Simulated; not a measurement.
A first try at a ladder of methods at one geometry of CH6AlFGeO, SMILES O[CH2][GeH2][AlH][F], using the program through its Python package.

The script, `ch6alfgeo.py`:
```python
from pathlib import Path

import dft
import numpy as np


def main() -> None:
    geometry = (
        dft.Crystal.molecule()
        .atom("O", (-0.9854, 1.2082, -1.1455))
        .atom("C", (-0.9164, -0.1438, -1.1405))
        .atom("Ge", (0.6492, -0.6602, -0.1616))
        .atom("Al", (0.5964, 0.1875, 2.1345))
        .atom("F", (0.3692, 1.9386, 2.4196))
        .atom("H", (-0.3214, 1.6031, -1.7632))
        .atom("H", (-1.7748, -0.5732, -0.6338))
        .atom("H", (-0.8199, -0.5251, -2.1823))
        .atom("H", (1.9385, -0.0428, -0.7919))
        .atom("H", (0.796, -2.2061, -0.1023))
        .atom("H", (0.534, -0.8432, 3.3875))
    )

    model = geometry.calculation().basis("def2-SVP")

    print("functional    E (Ha)        dipole (D)   HOMO (eV)  LUMO (eV)")
    for name in ["pbe", "hse06", "lda", "hf", "cam_b3lyp"]:
        r = model.functional(name).forces().orbitals().run(runs_dir="runs").report
        lines = Path(r["orbitals_path"]).read_text().splitlines()
        field_of = lambda key: [line.split("=")[1].strip() for line in lines if line.startswith(key)]
        orbitals = [(27.211386 * float(e), s, float(n)) for e, s, n in zip(field_of("Ene="), field_of("Spin="), field_of("Occup="))]
        homo = max(e for e, _, n in orbitals if n > 0.5)
        lumo = min(e for e, _, n in orbitals if n < 0.5)
        dipole = 4.803205 * np.linalg.norm(r["charge_distribution"]["dipole_moment_e_ang"])
        print(f"{name:10s} {r['free_energy_ev'] / 27.211386246:14.6f} {dipole:9.3f} {homo:11.3f} {lumo:10.3f}")


if __name__ == "__main__":
    main()
```

```console
$ python ch6alfgeo.py
Traceback (most recent call last):
  File "ch6alfgeo.py", line 38, in <module>
    main()
    ~~~~^^
  File "ch6alfgeo.py", line 23, in main
    model = geometry.calculation().basis("def2-SVP")
  ...
dft.errors.InputError: .basis: cutoff (an energy: a number in eV, or e.g. 30 * az.Ry) is a number, got 'def2-SVP'
```
(Library frames cut from the traceback.)

Why does it end like this?

The fault: the basis name must go under gaussian=. Mended:

```diff
--- before
+++ after
@@ -22,3 +22,3 @@
 
-    model = geometry.calculation().basis("def2-SVP")
+    model = geometry.calculation().basis(gaussian="def2-SVP")
```

After the fix:

Running `python ch6alfgeo.py` prints:
```text
functional    E (Ha)        dipole (D)   HOMO (eV)  LUMO (eV)
pbe          -2535.054276     2.603      -5.684     -2.359
hse06        -2535.127455     2.757      -6.668     -2.037
lda          -2529.953414     2.683      -5.793     -2.558
hf           -2532.468507     3.081      -9.934      1.053
cam_b3lyp    -2535.790893     2.703      -8.332     -0.680
```

What to keep in mind:
- Total energies depend on the basis set; only differences at equal settings carry meaning.
- The geometry is a force-field or estimated start, not a minimum of this method, and the basis set is short of its limit. A lower total doesn't mark the better method: functionals have no common bound, and MP2 and coupled cluster aren't variational.
- Levels such as HOMO and LUMO are orbital energies: with these approximate functionals they aren't the ionisation energy and electron affinity, and their gap isn't the fundamental gap.
- hse06 follows the composition of plane-wave codes, whose totals differ by tens of mHa, up to about 0.1 Ha, from the form usual in Gaussian-basis programs (wpbeh).
- Run time: 24 s on 1 thread of Arm Neoverse V2, on a shared host, peak memory 0.41 GiB.

(Lines on the test bed's own set-up are left out of the output.)
